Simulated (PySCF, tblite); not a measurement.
# C4H7GeNS: geometry, infrared bands and NMR shifts

What infrared bands and NMR shifts should C4H7GeNS (`N#C[C@@H]1C[C@@H]1[S][GeH3]`) show?

Programs: tblite 0.8.0 and PySCF 2.14.0, with density-fitted response routines of our own. Each step states its level of theory. These are calculated values for one molecule in the gas phase, unless marked as measured. Atoms are numbered from 0 throughout.

### 1 Starting geometry

14 atoms, charge 0, multiplicity 1; geometry from: force field or distance geometry start.

Bonds of the start (Å): N0–C1 1.16, C1–C2 1.47, C2–C3 1.54, C3–C4 1.53, C4–S5 1.83, S5–Ge6 2.22, C4–C2 1.52, C2–H7 1.11, C3–H8 1.10, C3–H9 1.10, C4–H10 1.11, Ge6–H11 1.56, Ge6–H12 1.55, Ge6–H13 1.55.

### 2 Optimising the geometry with GFN2-xTB

What the job is given:

```
{"job": {"kind": "relax", "xc": "GFN2-xTB", "basis": "xTB"}, "charge": 0, "multiplicity": 1}
N     -1.348400    -2.563700    -0.269100
C     -1.341900    -1.444100     0.041200
C     -1.302500    -0.038900     0.461800
C     -1.656100     0.937000    -0.676100
C     -0.226500     0.846800    -0.144700
S      0.915100     0.084200    -1.358600
Ge     2.393700    -0.434900     0.220200
H     -1.681900     0.261400     1.465400
H     -2.199500     1.832500    -0.334100
H     -1.835600     0.468800    -1.660700
H      0.087400     1.731300     0.439200
H      1.719800    -1.380500     1.261200
H      2.864400     0.856600     0.943300
H      3.611200    -1.156900    -0.421200
```

Run with:

```console
$ OMP_NUM_THREADS=1 python probes_run.py task.json out
```

This one command runs all jobs of the session in turn.

**Question.** This job is followed by: GFN2-xTB harmonic vibrations, gas phase; GIAO PBE0/pcSseg-1 NMR shielding, non-relativistic, gas phase. What will the session give for the following? strongest single infrared mode (GFN2-xTB); zero-point energy (GFN2-xTB); 13C shifts against TMS (PBE0/pcSseg-1); 1H shifts against TMS (PBE0/pcSseg-1, means over atoms taken as alike); 15N shifts against NH3 (PBE0/pcSseg-1); 33S shifts against CS2 (PBE0/pcSseg-1); 73Ge shifts against GeMe4 (PBE0/pcSseg-1); surface potential, least and greatest.

**Answer**, as computed:

| quantity | value |
| --- | --- |
| strongest single infrared mode (GFN2-xTB) | 745 cm⁻¹, 496 km/mol |
| zero-point energy (GFN2-xTB) | 57.9 kcal/mol |
| 13C shifts against TMS (PBE0/pcSseg-1) | 124.1, 24.4, 20.1, 8.5 ppm |
| 1H shifts against TMS (PBE0/pcSseg-1, means over atoms taken as alike) | 4.58, 2.20, 1.52, 1.37, 1.06 ppm |
| 15N shifts against NH3 (PBE0/pcSseg-1) | 301.2 ppm |
| 33S shifts against CS2 (PBE0/pcSseg-1) | -136 ppm |
| 73Ge shifts against GeMe4 (PBE0/pcSseg-1) | -171 ppm |
| surface potential, least and greatest | -1.81 V and 1.51 V |

**Reading.** Over 81 steps the energy fell by 0.387 eV; of the close pairs, Ge6–H11 changed most, 1.559 to 1.497 Å. No mode is imaginary among the 36: a minimum at this level. The strongest single mode, at 745 cm⁻¹, has its largest shares on H13, H11 and H12 (the list is cut at 3 atoms). Unscaled tight-binding wavenumbers are off by several per cent, some by more. Its intensities can rank the bands wrongly. The most deshielded carbon is C1 (nitrile carbon), at 124.1 ppm: typical of a nitrile. At PBE0/pcSseg-1: The largest span, 533 ppm, is at N0, where the paramagnetic term is -374 ppm. Spin-orbit coupling is left out, which matters for shieldings and couplings at and beside the heavy atoms.

Wall-clock, with 14 atoms in the input: PBE0/pcSseg-1 NMR shielding in PySCF, 61 s, on one thread of Arm Neoverse N1. Time covers all that its run computed. The hosts were shared with other jobs, which can slow a run.
